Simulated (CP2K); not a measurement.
# C12H30NO3SiTa (SMILES CC(C)[O][Ta](=[N][Si](C)(C)C)([O]C(C)C)[O]C(C)C): PM6

What is the energy difference between two shapes of C12H30NO3SiTa at PM6? 

Program for the calculation: CP2K 2026.2.

3 further runs of the same task are left out: 1 that didn't finish, 2 set aside as unsound or not needed.

## 1. The structure to begin with

C12H30NO3SiTa has 48 atoms, charge 0, and is taken as a singlet. As SMILES, `CC(C)[O][Ta](=[N][Si](C)(C)C)([O]C(C)C)[O]C(C)C`. Geometry: a GFN2-xTB relaxation, a rough one for these elements and not checked as a minimum. This is one conformer, not always the lowest.

Some bond lengths: Ta1–N2 1.828 Å, N2–Si3 1.711 Å, Si3–C4 1.920 Å, Si3–C5 1.916 Å, Si3–C6 1.924 Å, Ta1–O16 1.893 Å, O16–C17 1.392 Å, C17–C18 1.534 Å, C17–C19 1.534 Å, Ta1–O27 1.894 Å, O27–C28 1.399 Å, C28–C29 1.533 Å, C28–C30 1.532 Å, Ta1–O38 1.893 Å, O38–C39 1.397 Å, C39–C40 1.532 Å. Some angles: Ta1–N2–Si3 179.1°, N2–Ta1–O16 107.4°, N2–Ta1–O27 108.5°, N2–Ta1–O38 109.4°, O16–Ta1–O27 112.1°, O16–Ta1–O38 111.7°, O27–Ta1–O38 107.6°, N2–Si3–C4 110.8°, N2–Si3–C5 111.0°, N2–Si3–C6 110.9°.

## 2. A single-point energy at PM6

Input file qs.inp:

```
&FORCE_EVAL
    METHOD QUICKSTEP
    &DFT
        # Quickstep
        &QS
            METHOD PM6
            EPS_DEFAULT 1.0E-10
            &SE
                &COULOMB
                    CUTOFF [angstrom] 50
                    RC_RANGE [angstrom] 0
                &END COULOMB
                &EXCHANGE
                    CUTOFF [angstrom] 50
                    RC_RANGE [angstrom] 0
                &END EXCHANGE
            &END SE
        &END QS
        &POISSON
            PERIODIC NONE
            POISSON_SOLVER ANALYTIC
        &END POISSON
        &SCF
            SCF_GUESS ATOMIC
            EPS_SCF 1.0E-07
            MAX_SCF 150
            &DIAGONALIZATION
                ALGORITHM STANDARD
            &END DIAGONALIZATION
            &MIXING
                METHOD DIRECT_P_MIXING
                ALPHA 0.4
            &END MIXING
        &END SCF
        &PRINT
            &MOMENTS
                PERIODIC F
                REFERENCE COM
                MAX_MOMENT 1
            &END MOMENTS
            &MO ON
                ENERGIES T
                OCCUPATION_NUMBERS T
                NDIGITS 6
                &EACH
                    QS_SCF 0
                &END EACH
                ADD_LAST NUMERIC
            &END MO
            &HIRSHFELD OFF
            &END HIRSHFELD
        &END PRINT
    &END DFT
    # structure
    &SUBSYS
        &CELL
            ABC 25 23.9 23
            PERIODIC NONE
        &END CELL
        &COORD
            UNIT bohr
            Ta     1.5518431    -0.7702335    -0.6316221
            N     -1.6648298     0.4883619    -0.6220223
            Si    -4.6918876     1.6243708    -0.6411652
            C     -4.7104258     5.2485631    -0.4736410
            C     -6.4465361     0.5990999    -3.6385354
            C     -6.5591827     0.3949906     2.2250769
            H     -3.9693319     5.9268236     1.3148336
            H     -6.6123785     5.9891657    -0.6769566
            H     -3.5640046     6.0539455    -1.9712489
            H     -8.2957654     1.4770666    -3.7669234
            H     -6.7156331    -1.4335273    -3.6894446
            H     -5.3810518     1.1215336    -5.3100926
            H     -5.5923988     0.8009982     3.9887016
            H     -6.8417156    -1.6339139     2.1230128
            H     -8.4115867     1.2710298     2.3194687
            O      2.8054307    -0.4750394    -3.9680469
            C      5.3295190    -0.6922256    -4.6786595
            C      6.6914635     1.8272707    -4.2337046
            C      6.6183689    -2.8202273    -3.1904246
            H      5.3919556    -1.1499172    -6.7153308
            H      6.5999063     2.3011006    -2.2291965
            H      8.6587440     1.7042117    -4.8162127
            H      5.7609813     3.3162237    -5.3041211
            H      5.5160161    -4.5522935    -3.3686258
            H      6.7384799    -2.3058249    -1.1959321
            H      8.5167122    -3.1631748    -3.9038340
            O      3.5091269     1.0953420     1.7139816
            C      3.2135549     3.1736061     3.3204378
            C      2.6539692     5.5507870     1.7629255
            C      1.0718338     2.6686901     5.2016979
            H      5.0047885     3.4318182     4.3634532
            H      0.9544251     5.2121481     0.6494044
            H      2.3715118     7.1676367     2.9979371
            H      4.2179254     5.9531475     0.4891745
            H      1.4881782     0.9785191     6.2969643
            H     -0.6661096     2.3642364     4.1389915
            H      0.8462761     4.2599151     6.4810614
            O      1.5022567    -4.1735546     0.4680096
            C     -0.2682466    -5.9468736     1.2966734
            C     -1.5054692    -5.0217204     3.7456450
            C     -2.2669155    -6.3773721    -0.7546432
            H      0.7438151    -7.7366332     1.6649054
            H     -2.4242163    -3.2182225     3.3657156
            H     -2.8849693    -6.3864617     4.4193702
            H     -0.0703545    -4.7490329     5.1934398
            H     -1.3691444    -7.0502280    -2.4786782
            H     -3.1947899    -4.5805261    -1.1474984
            H     -3.6501761    -7.7636941    -0.1342839
        &END COORD
        &TOPOLOGY
            &CENTER_COORDINATES
            &END CENTER_COORDINATES
        &END TOPOLOGY
    &END SUBSYS
&END FORCE_EVAL
&GLOBAL
    PROJECT qs
    RUN_TYPE ENERGY
    PRINT_LEVEL MEDIUM
&END GLOBAL
```

On the command line:

```
OMP_NUM_THREADS=1 cp2k.psmp -i qs.inp -o qs.out
```

The log of the run:

```text
CP2K| version string:                                       CP2K version 2026.2
[...]
 GLOBAL| Method name                                                        CP2K
[...]
 GLOBAL| Run type                                                         ENERGY
[...]
                             - Atoms:                                         48
[...]
                             - Spherical basis functions:                    112
[...]
 Number of electrons:                                                        110
[...]
     1 P_Mix/Diag. 0.40E+00    0.0     0.82391512       -84.4326234732 -8.44E+01
[...]
    23 DIIS/Diag.  0.62E-07    0.0     0.00000008      -115.4957178872 -5.68E-13
  *** SCF run converged in    23 steps ***
  Core-core repulsion energy [eV]:                          20747.77596110817467
  Core Hamiltonian energy [eV]:                             -5110.97540717686388
  Two-electron integral energy [eV]:                       -37559.19773429841734
  Electronic energy [eV]:                                  -23890.57427432607437
  Total energy [eV]:                                        -3142.79831321789970
  Atomic reference energy [eV]:                              3129.36850567171359
  Heat of formation [kcal/mol]:                              -309.69874382939929
[...]
 SE_DIPOLE| Moment [Debye]         -2.12688509       0.58033453      -1.01639651
 SE_DIPOLE| Derivative [a.u.]       0.00000000       0.00000000       0.00000000
 ENERGY| Total FORCE_EVAL ( QS ) energy [hartree]           -115.495717887228125
[...]
```

Run time: 0.96 s. Hardware: 1 thread of Intel Xeon Platinum 8488C (Sapphire Rapids), shared host; peak memory 0.19 GiB.

## 3. The distorted shape

Input file mol.inp:

```
&FORCE_EVAL
    METHOD QUICKSTEP
    &DFT
        &QS
            METHOD PM6
            EPS_DEFAULT 1.0E-10
            &SE
                &COULOMB
                    CUTOFF [angstrom] 50
                    RC_RANGE [angstrom] 0
                &END
                &EXCHANGE
                    CUTOFF [angstrom] 50
                    RC_RANGE [angstrom] 0
                &END
            &END
        &END
        &POISSON
            PERIODIC NONE
            POISSON_SOLVER ANALYTIC
        &END
        &SCF
            SCF_GUESS ATOMIC
            EPS_SCF 1.0E-07
            MAX_SCF 150
            &DIAGONALIZATION
                ALGORITHM STANDARD
            &END
            &MIXING
                METHOD DIRECT_P_MIXING
                ALPHA 0.4
            &END
        &END
        &PRINT
            &MOMENTS
                PERIODIC F
                REFERENCE COM
                MAX_MOMENT 1
            &END
            &MO ON
                ENERGIES T
                OCCUPATION_NUMBERS T
                NDIGITS 6
                &EACH
                    QS_SCF 0
                &END
                ADD_LAST NUMERIC
            &END
            &HIRSHFELD OFF
            &END
        &END
    &END
    &SUBSYS
        &CELL
            ABC 25.1 24 23
            PERIODIC NONE
        &END
        &COORD
            UNIT bohr
            Ta     1.5266379    -0.9335795    -0.8522533
            N     -1.5312659     0.5742538    -0.5855543
            Si    -4.8206403     1.5971852    -0.5160540
            C     -4.6107806     5.2803086    -0.3015890
            C     -6.5371012     0.5533458    -3.5984921
            C     -6.6509497     0.3238537     2.2409695
            H     -4.1502184     5.8441991     1.4352905
            H     -6.5679605     6.0149094    -0.5646747
            H     -3.4659920     6.0452717    -1.8875246
            H     -8.1476354     1.5352834    -3.7635275
            H     -6.6448137    -1.5203735    -3.8230841
            H     -5.4052158     1.1936058    -5.3389166
            H     -5.6870117     0.7377812     3.9934940
            H     -6.9204208    -1.6384927     2.0815881
            H     -8.4038143     1.2689379     2.4309342
            O      2.9896015    -0.2387045    -3.8946367
            C      5.1401325    -0.8197594    -4.7076668
            C      6.6680328     1.8318703    -4.1505453
            C      6.5649180    -2.8358704    -3.1216310
            H      5.3867853    -1.2426612    -6.6849005
            H      6.4789166     2.3669217    -2.2611329
            H      8.7596421     1.7487790    -4.8151148
            H      5.8588407     3.2786295    -5.2508025
            H      5.5032944    -4.5256843    -3.4181442
            H      6.8161968    -2.4316977    -1.1296178
            H      8.5003113    -3.2828039    -3.8856001
            O      3.5108598     1.0566026     1.8178013
            C      3.0845168     3.2138856     3.3641434
            C      2.3540602     5.5263774     1.8266886
            C      1.1899038     2.6485589     5.3070804
            H      5.0849771     3.4607065     4.4038178
            H      0.9903242     5.2008173     0.7055935
            H      2.1293906     7.1673136     2.9978748
            H      4.2068629     5.9634957     0.4964934
            H      1.4846558     1.0573169     6.3610770
            H     -0.7814452     2.3795866     4.0011417
            H      0.9159729     4.1308846     6.5472018
            O      1.4859521    -4.1467961     0.4714564
            C     -0.2398006    -6.0583542     1.3785930
            C     -1.6464466    -4.9702499     3.8535579
            C     -2.3301098    -6.3456871    -0.8336886
            H      0.6870742    -7.5664880     1.6474349
            H     -2.5224272    -3.2148096     3.4634333
            H     -2.7005188    -6.5778097     4.5288553
            H      0.0266300    -4.7622440     5.0630525
            H     -1.3507649    -7.1506235    -2.4434272
            H     -3.0935327    -4.4772525    -1.1667018
            H     -3.5509031    -7.9235385    -0.1647917
        &END
        &TOPOLOGY
            &CENTER_COORDINATES
            &END
        &END
    &END
&END

&GLOBAL
    PROJECT mol
    RUN_TYPE ENERGY
    PRINT_LEVEL MEDIUM
&END
```

On the command line:

```
OMP_NUM_THREADS=1 cp2k.psmp -i mol.inp > mol.out 2>&1
```

The log of the run:

```text
CP2K| version string:                                       CP2K version 2026.2
[...]
 GLOBAL| Method name                                                        CP2K
[...]
 GLOBAL| Run type                                                         ENERGY
[...]
                             - Atoms:                                         48
[...]
                             - Spherical basis functions:                    112
[...]
 Number of electrons:                                                        110
[...]
     1 P_Mix/Diag. 0.40E+00    0.0     0.81792000       -84.3128637456 -8.43E+01
[...]
    28 DIIS/Diag.  0.62E-07    0.0     0.00000005      -115.3358263342  5.68E-13
  *** SCF run converged in    28 steps ***
  Core-core repulsion energy [eV]:                          20728.75765152148233
  Core Hamiltonian energy [eV]:                             -5110.47878549424058
  Two-electron integral energy [eV]:                       -37513.45261764196039
  Electronic energy [eV]:                                  -23867.20509431522078
  Total energy [eV]:                                        -3138.44744279373799
  Atomic reference energy [eV]:                              3129.36850567171359
  Heat of formation [kcal/mol]:                              -209.36528035322067
[...]
 SE_DIPOLE| Moment [Debye]          0.58256709       2.23174728       0.65262032
 SE_DIPOLE| Derivative [a.u.]       0.00000000       0.00000000       0.00000000
 ENERGY| Total FORCE_EVAL ( QS ) energy [hartree]           -115.335826334225999
[...]
```

Wall time 1 s (1 thread of Intel Xeon Platinum 8488C (Sapphire Rapids), shared host); peak memory 0.19 GiB.

## 4. Summary of results

At PM6:

| quantity | value |
| --- | --- |
| first shape: total energy | -115.49572 Eh |
| first shape: dipole moment | 2.43 D |
| first shape: HOMO energy | -8.23 eV |
| first shape: heat of formation | -309.7 kcal/mol |
| distorted shape: total energy | -115.33583 Eh |
| distorted shape: dipole moment | 2.40 D |
| distorted shape: HOMO energy | -8.08 eV |
| distorted shape: heat of formation | -209.4 kcal/mol |
| energy change with the atoms displaced | 4.351 eV |

In words: With the atoms displaced the energy rises by 4.35 eV (100 kcal/mol). The first shape isn't relaxed at this level, so the change isn't measured from a minimum.
